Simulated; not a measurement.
# GdRh2Si2: the cost of one run

Computed with an electronic-structure code (DFT PBE+U (U_eff = 6 eV on Gd 4f), scalar-relativistic, plane waves, PAW, unless a step's input says otherwise).

These runs use a low cutoff (300 eV) and a coarse mesh on purpose, to show what cheap settings give: their numbers aren't properties of the material.

### 1 The structure to begin with

The structure is tetragonal, space group I4/mmm (No. 139). The conventional cell has a = 4.084 Å, b = 4.084 Å, c = 10.058 Å, α = 90.00°, β = 90.00°, γ = 90.00°. Gd (site symmetry 4/mmm) has 8 Si at 3.14 Å and 8 Rh at 3.24 Å as nearest neighbours. Around Si (site symmetry 4mm) lie 4 Rh at 2.40 Å and 1 Si at 2.49 Å and 4 Gd at 3.14 Å. Rh (site symmetry -4m2) is surrounded by 4 Si at 2.40 Å.

As a file:

```
CELL_PARAMETERS angstrom
4.08382 0.00000 0.00000
0.00000 4.08382 0.00000
0.00000 0.00000 10.05812
ATOMIC_POSITIONS crystal
Gd 0.00000 0.00000 0.00000
Si 0.00000 0.00000 0.62372
Si 0.00000 0.00000 0.37628
Rh 0.00000 0.50000 0.25000
Rh 0.50000 0.00000 0.25000
Gd 0.50000 0.50000 0.50000
Si 0.50000 0.50000 0.12372
Si 0.50000 0.50000 0.87628
Rh 0.50000 0.00000 0.75000
Rh 0.00000 0.50000 0.75000
```

This cell comes from an earlier session at PBE+U (U_eff = 6 eV on Gd 4f): 16.775 Å³/atom at 0.02 GPa, on a 4×4×2 mesh. The large moments point both ways and cancel.

Volume factors to run: 0.980, 1.020, 0.960, 1.040.

### 2 At 0.980 of the relaxed volume

File input.yaml:

```yaml
crystal:
  lattice:
    - [4.0564119485, 0.0, 0.0]
    - [0.0, 4.0564119485, 0.0]
    - [0.0, 0.0, 9.9906138915]
  atoms:
    - { symbol: Gd, position: [0.0, 0.0, 0.0], spin: 7.82 }
    - { symbol: Si, position: [0.0, 0.0, 0.6237152393] }
    - { symbol: Si, position: [0.0, 0.0, 0.3762847607] }
    - { symbol: Rh, position: [0.0, 0.5, 0.2500000002] }
    - { symbol: Rh, position: [0.5, 0.0, 0.2500000002] }
    - { symbol: Gd, position: [0.5, 0.5, 0.5], spin: -7.82 }
    - { symbol: Si, position: [0.5, 0.5, 1.1237152391] }
    - { symbol: Si, position: [0.5, 0.5, 0.8762847609] }
    - { symbol: Rh, position: [0.5, 1.0, 0.7499999998] }
    - { symbol: Rh, position: [1.0, 0.5, 0.7499999998] }
basis:
  ecutwfc: 300
  ecutrho_ratio: 4
kpoints:
  mp_grid: { grid: [4, 4, 2] }
hamiltonian:
  xc: pbe
  hubbard:
    sites:
      - { species: Gd, l: f, u_eff: 6.0, starting_ns: start.occupation_matrices }
    ns_hold: { iters: 6 }
scf:
  occupations: { method: gaussian, width: 0.05 }
  lower_state_search: "off"
output:
  forces: true
  stress: true
  eigenvalues: true
  populations: true
magnetization:
  spin_polarized: true
relax:
  f_tol: 0.01
  max_steps: 40
  cell: { stress_tol: 0.1, fix: [volume] }
```

The open shells start from the occupation matrices of the run at the neighbouring geometry (file start.occupation_matrices).

Run with:

```bash
dft run input.yaml --threads 4 --pin off --max-ram 10240MiB --backend cpu --events-out ev --progress --plain --runs-dir out
```

What time and memory should one allow on 4 threads of AMD EPYC 7B13 (Zen 3), shared host?

About 39 s, with a peak of 0.75 GiB.
